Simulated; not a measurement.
# CuI3 (ReO3 type): one cell, many starting occupations, part 2 of 4

Task: map the metastable states of CuI3 (ReO3 type) by varying the start. Cell and atoms stay fixed. The start comes from a prototype table, not from a measured structure.

DFT PBE+U (U_eff = 2 eV on Cu d, around-mean-field double counting), plane waves, PAW.

## Step 3: Natural orbitals of the symmetric run, filled by rank

File input.yaml:

```yaml
crystal:
  lattice:
    - [5.51629245, 0.0, 0.0]
    - [0.0, 5.51629245, 0.0]
    - [0.0, 0.0, 5.51629245]
  atoms:
    - { symbol: Cu, position: [0.0, 0.0, 0.0], spin: 2.0 }
    - { symbol: I, position: [0.5, 0.0, 0.0] }
    - { symbol: I, position: [0.0, 0.0, 0.5] }
    - { symbol: I, position: [0.0, 0.5, 0.0] }
basis:
  ecutwfc: 420
  ecutrho_ratio: 4
kpoints:
  mp_grid: { grid: [4, 4, 4] }
hamiltonian:
  xc: pbe
  hubbard:
    sites:
      - { site: 0, l: d, u_eff: 2.0, starting_ns: [{ spin: up, occupation_matrix: s0up }, { spin: down, occupation_matrix: s0down }] }
    double_counting: amf
    occupation_matrices:
      s0up:
        matrix:
          - [0.97, 0.0, 0.0, 0.0, 0.0]
          - [0.0, 0.97, 0.0, 0.0, 0.0]
          - [0.0, 0.0, 0.97, 0.0, 0.0]
          - [0.0, 0.0, 0.0, 0.97, 0.0]
          - [0.0, 0.0, 0.0, 0.0, 0.97]
      s0down:
        matrix:
          - [0.02, 0.0, 0.0, 0.0, 0.0]
          - [0.0, 0.97, 0.0, 0.0, 0.0]
          - [0.0, 0.0, 0.97, 0.0, 0.0]
          - [0.0, 0.0, 0.0, 0.02, 0.0]
          - [0.0, 0.0, 0.0, 0.0, 0.97]
    ns_hold: { iters: 10 }
scf:
  occupations: { method: gaussian, width: 0.05 }
  lower_state_search: "off"
  max_iter: 150
output:
  forces: true
  stress: true
  eigenvalues: true
  populations: true
  hubbard: { sites: [{ site: 0, l: d }] }
  write_density: true
  write_potential: true
  elf: true
  volumetric_format: npy
magnetization:
  spin_polarized: true
```

The typed matrices put 0.97 on the chosen orbitals and 0.02 on the others, and are held for 10 cycles.

Launch:

```
dft run input.yaml --threads 2 --pin off --max-ram 3072MiB --backend cpu --events-out ev --progress --plain --runs-dir out
```

Log:

```text
Warning: RAYON_NUM_THREADS=2 ignored (pool sized by the plan → 2); use --threads N
Cu: projections on atomic orbitals take those of the free atom [Ne] 3s2 3p6 3d10 4s1, of charge +0.00 (hamiltonian.pseudopotentials.projection_atoms); the dataset's partial waves leave at most 2.0e-6 of an orbital's norm unspanned inside its sphere
I: projections on atomic orbitals take those of the free atom [Kr] 4d10 5s2 5p5, of charge +0.00 (hamiltonian.pseudopotentials.projection_atoms); the dataset's partial waves leave at most 9.4e-6 of an orbital's norm unspanned inside its sphere
Engine: dft, aarch64-unknown-linux-gnu
Pseudopotentials: kind: paw
Pseudopotential: Cu, paw, valence charge 19, recommended cutoff 420 eV (normal), Cu.paw
Pseudopotential: I, paw, valence charge 17, recommended cutoff 420 eV (normal), I.paw
Functional definition: PBE
  parameter kappa = 0.804
  parameter beta = 0.06672455060314922
  exchange = pbe_x(kappa = kappa, mu = beta*pi^2/3)
  correlation = pbe_c(beta = beta)
Crystal: 4 atoms, lattice volume = 167.858 Å³
Basis set: ecut = 420 eV, 3239 PW (Γ), exchange–correlation on 80×80×80 points (8 copies of the dense FFT grid, shifted against one another)
Bands: 44, of which v1, the nominal top of the filled ones, is band 35 counted from 1 (34 counted from 0)
Symmetry: 48 space group operations
Space group: Pm-3m (ITA 221), of the structure as read, at distance tolerance 5.5e-5 Å
Magnetic group: BNS 221.92 (UNI 1594), of the structure as read, at distance tolerance 5.5e-5 Å
k-points: 10 of 64
Non-local potential: Cu, projectors of the file, l = 0: 3, l = 1: 2, l = 2: 3, l = 3: 1
Non-local potential: I, projectors of the file, l = 0: 2, l = 1: 2, l = 2: 2, l = 3: 2
PAW form: soft (Blöchl's): semilocal exchange-correlation on the pseudo side does not see the compensation charge
PAW one-centre angular grid: Cu, 590 points (default); XC on 64 Gauss nodes
PAW one-centre angular grid: I, 590 points (default); XC on 64 Gauss nodes
Initial density: superposition of atomic densities (chi_scale 0.1, normalization cell, long waves kept (reshape's long-wave potential 0.02 eV rms))
Starting moments: Σ|m| = 2 μB on 1 of 4 sites
Initial wavefunctions: pseudopotential atomic-orbital guess
Functional: x = pbe(κ = 0.804, μ = 0.2195149727645171), c = pbe(β = 0.06672455060314922)
iter 1 solved again at ethr=5.17e-4 eV; its pass at ethr=3.10e-3 eV (dr2=3.62e-1 eV) is discarded
SCF iter   1: F=—  HF=-29161.982572 eV  |F-HF|=—  |Δ(HF+E_count)|=         —  Δρ=5.84e-2 (↑5.84e-2 ↓5.22e-2)  dr2=3.72e-1  dr2_m=4.61e0  M=0.881 μB ∫|m|=0.887 μB  β_m=0.30  ethr=5.17e-4  ⟨swp⟩=1.9  Hψ=5070  notcnv=0
preconditioner: auto → Resta (q_TF=auto, 2.358 Å⁻¹)  ε∞=3.5  [insulator: Δε(μ)=0.208 eV  Ē_g=10.247 eV  σ=0.050 eV  W_gap=0.54  n_scr=32 (ndim 8)  ℏωp=16.2 eV  f_vac=0.264  D(μ)=9.07/eV (n_scr^D=80)  ε∞_Penn≈3.5]
spin=Collinear: Resta preconditioning applied to the charge; magnetization (m = ρ↑ − ρ↓) channel mixes plain (no charge-response kernel on spin).
SCF iter   2: F=—  HF=-29162.226084 eV  |F-HF|=—  |Δ(HF+E_count)|=   2.44e-1  Δρ=4.20e-2 (↑4.20e-2 ↓4.02e-2)  dr2=1.68e-1  dr2_m=2.56e0  M=0.895 μB ∫|m|=0.900 μB  β_m=0.30  ethr=5.17e-4  ⟨swp⟩=2.2  Hψ=1199  notcnv=0
SCF iter   3: F=—  HF=-29162.419291 eV  |F-HF|=—  |Δ(HF+E_count)|=   1.93e-1  Δρ=3.29e-2 (↑3.29e-2 ↓1.33e-2)  dr2=5.72e-1  dr2_m=8.03e-1  M=1.007 μB ∫|m|=1.010 μB  β_m=0.30  ethr=2.40e-4  ⟨swp⟩=3.0  Hψ=1859  notcnv=0  defer=33
SCF iter   4: F=—  HF=-29162.454052 eV  |F-HF|=—  |Δ(HF+E_count)|=   3.48e-2  Δρ=2.43e-2 (↑2.43e-2 ↓1.35e-2)  dr2=1.86e-1  dr2_m=5.46e-1  M=1.056 μB ∫|m|=1.058 μB  β_m=0.30  ethr=2.40e-4  ⟨swp⟩=2.0  Hψ=1124  notcnv=0  defer=62
SCF iter   5: F=—  HF=-29162.481605 eV  |F-HF|=—  |Δ(HF+E_count)|=   2.76e-2  Δρ=1.95e-2 (↑1.71e-2 ↓1.95e-2)  dr2=1.15e-2  dr2_m=5.14e-1  M=1.015 μB ∫|m|=1.018 μB  β_m=0.30  ethr=2.40e-4  ⟨swp⟩=2.0  Hψ=978  notcnv=0  defer=62
SCF iter   6: F=—  HF=-29162.511886 eV  |F-HF|=—  |Δ(HF+E_count)|=   3.03e-2  Δρ=1.63e-2 (↑1.18e-2 ↓1.63e-2)  dr2=3.53e-2  dr2_m=3.04e-1  M=1.045 μB ∫|m|=1.047 μB  β_m=0.30  ethr=1.64e-5  ⟨swp⟩=1.6  Hψ=1040  notcnv=0  defer=63
SCF iter   7: F=—  HF=-29162.527038 eV  |F-HF|=—  |Δ(HF+E_count)|=   1.52e-2  Δρ=1.21e-2 (↑8.34e-3 ↓1.21e-2)  dr2=2.31e-2  dr2_m=1.60e-1  M=1.070 μB ∫|m|=1.072 μB  β_m=0.30  ethr=1.64e-5  ⟨swp⟩=1.5  Hψ=1018  notcnv=0  defer=63
SCF iter   8: F=—  HF=-29162.534805 eV  |F-HF|=—  |Δ(HF+E_count)|=   7.77e-3  Δρ=8.25e-3 (↑6.17e-3 ↓8.25e-3)  dr2=7.45e-3  dr2_m=7.99e-2  M=1.090 μB ∫|m|=1.093 μB  β_m=0.30  ethr=1.64e-5  ⟨swp⟩=1.5  Hψ=935  notcnv=0  defer=63
SCF iter   9: F=—  HF=-29162.538883 eV  |F-HF|=—  |Δ(HF+E_count)|=   4.08e-3  Δρ=5.09e-3 (↑4.67e-3 ↓5.09e-3)  dr2=4.09e-4  dr2_m=3.66e-2  M=1.113 μB ∫|m|=1.116 μB  β_m=0.30  ethr=1.06e-5  ⟨swp⟩=1.5  Hψ=928  notcnv=0  defer=63
[... 12 lines left out ...]
spin-set hold released at iteration 19 (site moments' squared step at or under half its running peak, from the soft ceiling on): the magnetisation degrees of freedom join the quasi-Newton model from the next iteration; the mixer history was flushed
[... 1 line left out ...]
SCF iter  21: F=—  HF=-29163.315479 eV  |F-HF|=—  |Δ(HF+E_count)|=   1.06e-2  Δρ=2.55e-3 (↑4.11e-4 ↓2.55e-3)  dr2=1.56e-2  dr2_m=2.63e-3  M=1.013 μB ∫|m|=1.014 μB  β_m=0.38  ethr=4.46e-8  ⟨swp⟩=4.5  Hψ=3018  notcnv=0  defer=58
SCF iter  22: F=—  HF=-29163.313816 eV  |F-HF|=—  |Δ(HF+E_count)|=   1.66e-3  Δρ=9.73e-4 (↑9.73e-4 ↓3.11e-4)  dr2=1.24e-3  dr2_m=3.00e-4  M=0.964 μB ∫|m|=0.965 μB  β_m=0.34  ethr=4.46e-8  ⟨swp⟩=4.0  Hψ=2020  notcnv=0  defer=58
SCF iter  23: F=—  HF=-29163.313949 eV  |F-HF|=—  |Δ(HF+E_count)|=   1.34e-4  Δρ=8.93e-4 (↑8.93e-4 ↓4.54e-4)  dr2=2.03e-3  dr2_m=1.58e-4  M=0.955 μB ∫|m|=0.956 μB  β_m=0.67  ethr=4.46e-8  ⟨swp⟩=2.1  Hψ=1541  notcnv=0  defer=58
SCF iter  24: F=—  HF=-29163.313915 eV  |F-HF|=—  |Δ(HF+E_count)|=   3.43e-5  Δρ=1.62e-4 (↑1.62e-4 ↓1.36e-4)  dr2=1.03e-4  dr2_m=7.35e-6  M=0.948 μB ∫|m|=0.949 μB  β_m=0.78  ethr=4.46e-8  ⟨swp⟩=3.0  Hψ=1644  notcnv=0  defer=58
SCF iter  25: F=—  HF=-29163.313913 eV  |F-HF|=—  |Δ(HF+E_count)|=   2.28e-6  Δρ=4.02e-5 (↑4.02e-5 ↓3.65e-5)  dr2=3.26e-6  dr2_m=1.61e-6  M=0.945 μB ∫|m|=0.946 μB  β_m=0.89  ethr=4.46e-8  ⟨swp⟩=2.0  Hψ=1035  notcnv=0  defer=58
SCF iter  26: F=—  HF=-29163.313917 eV  |F-HF|=—  |Δ(HF+E_count)|=   4.14e-6  Δρ=5.06e-5 (↑5.06e-5 ↓3.72e-5)  dr2=1.07e-5  dr2_m=5.44e-7  M=0.940 μB ∫|m|=0.941 μB  β_m=0.94  ethr=4.66e-9  ⟨swp⟩=2.5  Hψ=1292  notcnv=0  defer=58  recentre
SCF iter  27: F=—  HF=-29163.313916 eV  |F-HF|=—  |Δ(HF+E_count)|=   5.58e-7  Δρ=1.50e-5 (↑1.50e-5 ↓8.82e-6)  dr2=8.56e-7  dr2_m=4.13e-8  M=0.939 μB ∫|m|=0.940 μB  β_m=0.93  ethr=4.66e-9  ⟨swp⟩=2.0  Hψ=1081  notcnv=0  defer=58
iter 28 did not close the SCF: its close was put off for a magnetic moment that had not settled (scf_convergence_deferred on its scf_iter line)
SCF iter  28: F=-29163.313916 eV  HF=-29163.313916 eV  |F-HF|=3.45e-8  |Δ(HF+E_count)|=   7.46e-8  Δρ=3.57e-6 (↑2.67e-6 ↓3.57e-6)  dr2=4.82e-8  dr2_m=1.07e-9  M=0.939 μB ∫|m|=0.940 μB  β_m=0.97  ethr=1.43e-10  ⟨swp⟩=14.4  Hψ=6514  notcnv=0
SCF iter  29: F=-29163.313916 eV  HF=-29163.313916 eV  |F-HF|=1.24e-9  |Δ(HF+E_count)|=   2.98e-9  Δρ=6.69e-7 (↑6.69e-7 ↓1.68e-7)  dr2=1.32e-9  dr2_m=1.13e-10  M=0.939 μB ∫|m|=0.940 μB  ethr=6.88e-11  ⟨swp⟩=6.0  Hψ=4512  notcnv=0
WARN: hamiltonian.hubbard: on 1 of 2 specified blocks the occupation matrix of this SCF's result fails the test of the specified filling. At site 0 ↓ (sites count from 0 in the list of atoms of the cell that this SCF solves) the least filled combination of the orbitals specified full has occupation 0.998, and the fullest combination of the orbitals specified empty has occupation 0.877; the filling counts as kept where the first is at least 0.75 and exceeds the second by more than 0.25. The state of this SCF's result may not hold the specified filling, though these bounds can also misjudge a state that does. This warning does not say which state is lower in energy, or whether the specified filling is a self-consistent state at all; see hamiltonian.hubbard.sites[].starting_ns, Limitations, and scf.initial_density.shell_occupations in the input reference
SCF 1 converged in 29 iterations: F = -29163.313916 eV  dr2 = 1.32e-9
WARN: The input density's exchange-correlation potential varies sharply where the density is thin. Do not read a vacuum level from v_tot or v_xc, or from such a field of the output density. On a cell that repeats whose density bears no net charge and no dipole along the vacuum's axis use v_es (v_loc + v_h of the components); under efield.dipole_correction with no amplitude use v_es + v_field, which holds any external_charges[].barrier, or the levels of the report's work_function block, which leave it out; under a non-zero efield.amplitude the vacuum is tilted and has no level; on a cell that repeats and bears such a dipole with no correction it is tilted too, and efield.dipole_correction with no amplitude gives each side of its ramp a level where efield: is served; in a cell that repeats whose density bears a net charge (total_charge, or a fill off its count) it is curved and has none; of a slab under crystal.periodic whose density bears no net charge use v_es, which has a level on each side, short of where the two are joined; of another it falls or rises all the way out and has none; of a slab beside external_charges read slab_vacuum_level instead, which it has where they leave it neutral. The grid or the basis barely resolves most such structure, and the values can differ between equally converged runs; as a rule a tighter scf.convergence.dr2_threshold does not remove it. Where the density itself ripples (under the LDA too) a higher basis.ecutwfc lessens it. The files hold the spikes' plane waves up to the density's cutoff. Files: v_tot and the like, and their columns of v_z.tsv (output.write_potential); v_xc and the like, and their columns of v_comp_z.tsv (output.write_potential_components); where files of the output density stand in their place, no point of their own thin density is over the threshold below, and this is of outcome.potential() and, of a run that writes arrays (npy), the arrays of these names. Measured: with its Gaussian average of σ = 0.25 Å subtracted twice, the exchange-correlation potential is over 0.1 eV at 245 of the grid points where the equally averaged density (valence and model cores) is under 1e-3 e/Å³, and 2.19 eV at the most among them, at an averaged density of 5.9e-4 e/Å³. See output.write_potential in the manual, Limitations
SCF converged after 29 iterations
Magnetization: 0.9385 μB (35.4693 up, 34.5307 down)
Absolute magnetization: 0.9402 μB (∫|ρ↑−ρ↓|, with the PAW one-centre terms)
Spin contamination: 0.0013 ħ² per cell (⟨S²⟩ above its minimum at these occupations)
Per-site moments (μB) at R_I (Å): [(0.21044107141066767, 1.1377353178125), (0.15414536642392523, 1.1377353178125), (0.1541453664239251, 1.1377353178125), (0.15414536642392515, 1.1377353178125)]
Free energy (F): -29163.313916 eV
Harris-Foulkes:  -29163.313916 eV  (|F-HF|=1.24e-9)
Internal energy: -29163.304209 eV  (E = F + TS)
E sigma→0 (E₀):  -29163.309063 eV
Entropy (-TS):   -0.009707 eV (-2.427 meV/atom)
Fermi energy:    3.645283 eV
--- Per-component energies (eV) ---
  E_band       = -1837.203649
  E_kinetic    = 862.078814
  E_local      = -14290.810423  (includes V_loc(G=0)·N_el)
  E_nonlocal   = 122.102070
  E_hartree    = 6836.006619
  E_xc         = -469.660366
  E_vxc        = -495.708445  (∫ρ·V_xc dr)
  E_hubbard    = -0.019513  (on-site DFT+U / exact-exchange correction)
  E_vhub       = -0.039027  (the Hubbard potential's part of the band-sum identity)
  E_paw        = -16114.426704  (= ΣΔE_a)
  E_vpaw       = -1706.844286  (= ΣTr[D̂ρ^β])
  E_aug_tail   = 0.000196  (compensation charges beyond the density's cutoff)
  E_ewald      = -6108.574901
  E_smearing   = -0.009707  (= −TS)
  E_closure    = 0.000000  (closes the sum)
  Σ components = -29163.313916   (vs F -29163.313916, Δ=0.00e0)
DFT+U double counting: amf (around mean field; hamiltonian.hubbard.double_counting)
--- Specified on-site occupations, and those of the state reported ---
  electrons in the specified blocks: 7.8000 specified, 9.6638 found
  site 0 (l=d) ↓: largest change of an orbital's occupation 0.8565; electrons 2.9500 specified, 4.7476 found; spectral distance 1.2123
  site 0 (l=d) ↑: largest change of an orbital's occupation 0.0285; electrons 4.8500 specified, 4.9162 found; spectral distance 0.0513
--- Forces (eV/Å), atoms counted from 1 ---
  atom   1  Cu    -0.00000000     0.00000000     0.00000000
  atom   2  I     -0.00000000    -0.00000000    -0.00000000
  atom   3  I      0.00000000     0.00000000     0.00000000
  atom   4  I      0.00000000     0.00000000    -0.00000000
  max |Σ_I F_I| component: 4.04e-29 eV/Å
--- Stress (GPa, compression-positive) ---
       -0.562961       0.000000      -0.000000
        0.000000      -0.562961       0.000000
        0.000000       0.000000      -0.562961
  P = ⅓ Tr σ = -0.5630 GPa (-5.630 kbar)
--- Band table (eV; the first three rows and the last of 20) ---
  k-point 0 ↑: bands = ["-108.6681", "-66.0507", "-66.0507", "-66.0507", "-40.7499", "-40.7483", "-40.7483", "-40.6928", "-40.6928", "-40.6928", "-40.6896", "-40.6896", "-40.6896", "-40.5316", "-40.5316", "-40.5316", "-40.5314", "-40.5314", "-40.5299", "-8.9295", "-7.8102", "-7.8102", "0.1630", "0.1630", "0.1630", "1.2374", "1.2374", "1.2374", "1.3079", "1.3079", "2.8450", "2.8450", "2.8450", "3.2843", "3.2843", "3.2843", "4.4075", "8.5922", "10.3461", "10.3461", "10.3461", "10.3991", "10.3991", "14.6830"]
  k-point 1 ↑: bands = ["-108.6681", "-66.0507", "-66.0507", "-66.0507", "-40.7497", "-40.7484", "-40.7483", "-40.6928", "-40.6923", "-40.6923", "-40.6900", "-40.6900", "-40.6896", "-40.5316", "-40.5316", "-40.5316", "-40.5314", "-40.5312", "-40.5301", "-8.8036", "-7.9504", "-7.8058", "-0.1537", "0.2882", "0.2882", "1.1440", "1.1440", "1.2379", "1.3082", "1.5779", "2.5987", "2.7223", "2.7910", "2.7910", "3.1783", "3.1783", "5.7112", "9.2460", "10.5042", "10.5434", "10.9997", "10.9997", "11.2002", "12.4567"]
  k-point 2 ↑: bands = ["-108.6681", "-66.0507", "-66.0507", "-66.0507", "-40.7493", "-40.7486", "-40.7483", "-40.6928", "-40.6912", "-40.6912", "-40.6912", "-40.6912", "-40.6896", "-40.5316", "-40.5316", "-40.5316", "-40.5314", "-40.5309", "-40.5304", "-8.6076", "-8.1615", "-7.8014", "-0.3713", "0.4699", "0.4699", "0.9915", "0.9915", "1.2384", "1.3086", "1.9147", "2.0233", "2.6077", "2.7042", "2.7042", "3.1184", "3.1184", "7.4883", "9.5069", "9.9444", "10.7148", "11.4455", "11.9160", "11.9160", "12.5806"]
  k-point 9 ↓: bands = ["-108.4129", "-65.8023", "-65.8023", "-65.8023", "-40.7126", "-40.7126", "-40.7126", "-40.6582", "-40.6582", "-40.6582", "-40.6577", "-40.6577", "-40.6577", "-40.5062", "-40.5056", "-40.5056", "-40.5053", "-40.5053", "-40.5053", "-7.9591", "-7.9591", "-7.9591", "-1.9507", "0.5467", "0.5467", "0.5608", "0.5608", "0.5608", "2.1293", "2.1293", "2.1293", "4.0387", "4.0387", "4.0387", "4.6199", "4.6199", "8.7145", "8.7145", "8.7145", "8.7447", "11.1717", "12.9279", "12.9279", "12.9279"]
Occupation matrices written to <dir>
--- Löwdin populations: 4 sites ---
  site symbol       q [e]    m [muB]
     0     Cu     18.3522     0.1655
     1      I     17.1463     0.2543
     2      I     17.1463     0.2543
     3      I     17.1463     0.2543
  spilling = 0.002987 (of n_electrons = 70.000000)
--- Occupation matrices: 1 shell (run DFT+U table (all-electron-ortho-atomic); ε = 4.69e-4) ---
  Cu0 d_3D: site group Oh (m-3m)
  Cu0 d_3D up     Tr n = 4.9162  λ = 0.960 0.960 0.999 0.999 0.999  [2× z2 0.50 (Eg 1.00) Eg(1.00) | 3× xz 0.33 (T2g 1.00) T2g(1.00)]
  Cu0 d_3D dn     Tr n = 4.7476  λ = 0.877 0.877 0.998 0.998 0.998  [2× z2 0.50 (Eg 1.00) Eg(1.00) | 3× xz 0.33 (T2g 1.00) T2g(1.00)]
  specified occupation → Cu0 d_3D up: matrix, ‖Δ‖_F = 0.0513, Tr Δ = -0.0662, displaced = 0.0524, d_λ = 0.0513; orbital distance = 0.0000
  specified occupation → Cu0 d_3D dn: matrix, ‖Δ‖_F = 1.2123, Tr Δ = -1.7976, displaced = 0.8988, d_λ = 1.2123; orbital distance = 0.0000
  Tr n, λ and their labels are of the run-group-symmetrised matrices; stabiliser: 48 of 96 elements of G0×{1,Θ} (closed), max defect 3.2e-15 at τ = 1.0e-4
```

Wall time 14 s (2 threads of Arm Neoverse V2, shared host); peak memory 0.53 GiB.

It ends with no gap, pressure -0.6 GPa, moments in spheres Cu 0.21; I 0.15 μB, largest force component 0.00 eV/Å, 48 symmetry operations imposed. The program reports that the typed filling wasn't kept.

The shells' filling, with natural orbitals sorted by occupation:

| shell | channel | electrons | over 0.8 | 0.2 to 0.8 | under 0.2 |
| --- | --- | --- | --- | --- | --- |
| Cu 3d (atom 1) | up | 4.92 | 5 | 0 | 0 |
| Cu 3d (atom 1) | down | 4.75 | 5 | 0 | 0 |

Density in a lattice plane of the grid's cell (edges 5.52 and 5.52 Å, at 0.000 of the third edge), which holds Cu and I.

Values in e/Å³, 12 rows by 12 columns:
```
12.63  3.34  0.34  0.24  0.63  3.16  8.67  3.16  0.63  0.24  0.34  3.34
 0.61  0.34  0.15  0.13  0.29  0.63  0.89  0.63  0.29  0.13  0.15  0.34
 0.34  0.24  0.13  0.08  0.10  0.17  0.23  0.17  0.10  0.08  0.13  0.24
 0.88  0.63  0.29  0.10  0.05  0.05  0.05  0.05  0.05  0.10  0.29  0.63
 8.60  3.16  0.63  0.17  0.05  0.02  0.01  0.02  0.05  0.17  0.63  3.16
19.05  8.67  0.89  0.23  0.05  0.01  0.00  0.01  0.05  0.23  0.89  8.67
 8.60  3.16  0.63  0.17  0.05  0.02  0.01  0.02  0.05  0.17  0.63  3.16
 0.88  0.63  0.29  0.10  0.05  0.05  0.05  0.05  0.05  0.10  0.29  0.63
 0.34  0.24  0.13  0.08  0.10  0.17  0.23  0.17  0.10  0.08  0.13  0.24
 0.61  0.34  0.15  0.13  0.29  0.63  0.89  0.63  0.29  0.13  0.15  0.34
12.63  3.34  0.34  0.24  0.63  3.16  8.67  3.16  0.63  0.24  0.34  3.34
70.19 12.63  0.61  0.34  0.88  8.60 19.05  8.60  0.88  0.34  0.61 12.63
```
Columns run along the first of these edges and rows up along the second, over one cell in 12 and 12 even steps from the bottom left corner. Atoms in the plane (fractional): Cu at (0.00, 0.00), I at (0.50, 0.00), I at (0.00, 0.50).

ELF in the same plane.

Ten even steps from ' ' (0.00) to '@' (0.92):
```
##**--::..::==****++==::::::==++****==::..::--**
--::::....::==******++======++******==::....::::
............--++######******######++--..........
::::..........--**####%%%%%%####**--..........::
++++==--::......--++##%%%%%%##++--......::--==++
********++--..  ..::==******==::..  ..--++******
********##**==..    ..::::::..    ..==**##******
====++**######==..              ..==######**++==
::::==**##%%%%**--              --**%%%%##**==::
%%::--++##%%%%##==..          ..==##%%%%##++--::
::::==**##%%%%**--              --**%%%%##**==::
====++**######==..              ..==######**++==
********##**==..    ..::::::..    ..==**##******
********++--..  ..::==******==::..  ..--++******
++++==--::......--++##%%%%%%##++--......::--==++
::::..........--**####%%%%%%####**--..........::
............--++######******######++--..........
--::::....::==******++======++******==::....::::
##**--::..::==****++==::::::==++****==::..::--**
@@%%==::..::++****++--::%%::--++****++::..::==%%
```
Columns run along the first of these edges and rows up along the second, over one cell in 24 and 20 even steps from the bottom left corner. Atoms in the plane (fractional): Cu at (0.00, 0.00), I at (0.50, 0.00), I at (0.00, 0.50).

Both are smooth fields of the valence electrons: close to the nuclei they are not physical.

Spin density (up less down) in a lattice plane of the grid's cell (edges 5.52 and 5.52 Å, at 0.000 of the third edge), which holds Cu and I.

Ten even steps from '0' (0.00 e/Å³) to '9' (0.91 e/Å³):
```
531000000000000000000013
100000000000000000000000
000000000000000000000000
000000000000000000000000
000000000000000000000000
000000000000000000000000
000000000000000000000000
000000000000000000000000
000000000000000000000000
000000000000000000000000
000000000000000000000000
000000000000000000000000
000000000000000000000000
000000000000000000000000
000000000000000000000000
000000000000000000000000
000000000000000000000000
100000000000000000000000
531000000000000000000013
962000000000000000000026
```
Columns run along the first of these edges and rows up along the second, over one cell in 24 and 20 even steps from the bottom left corner. Atoms in the plane (fractional): Cu at (0.00, 0.00), I at (0.50, 0.00), I at (0.00, 0.50).

Outside the cores ELF peaks at 0.81 beside I, off the lines to its neighbours, 1.4 Å from I.

(Continued in part 3 of 4.)
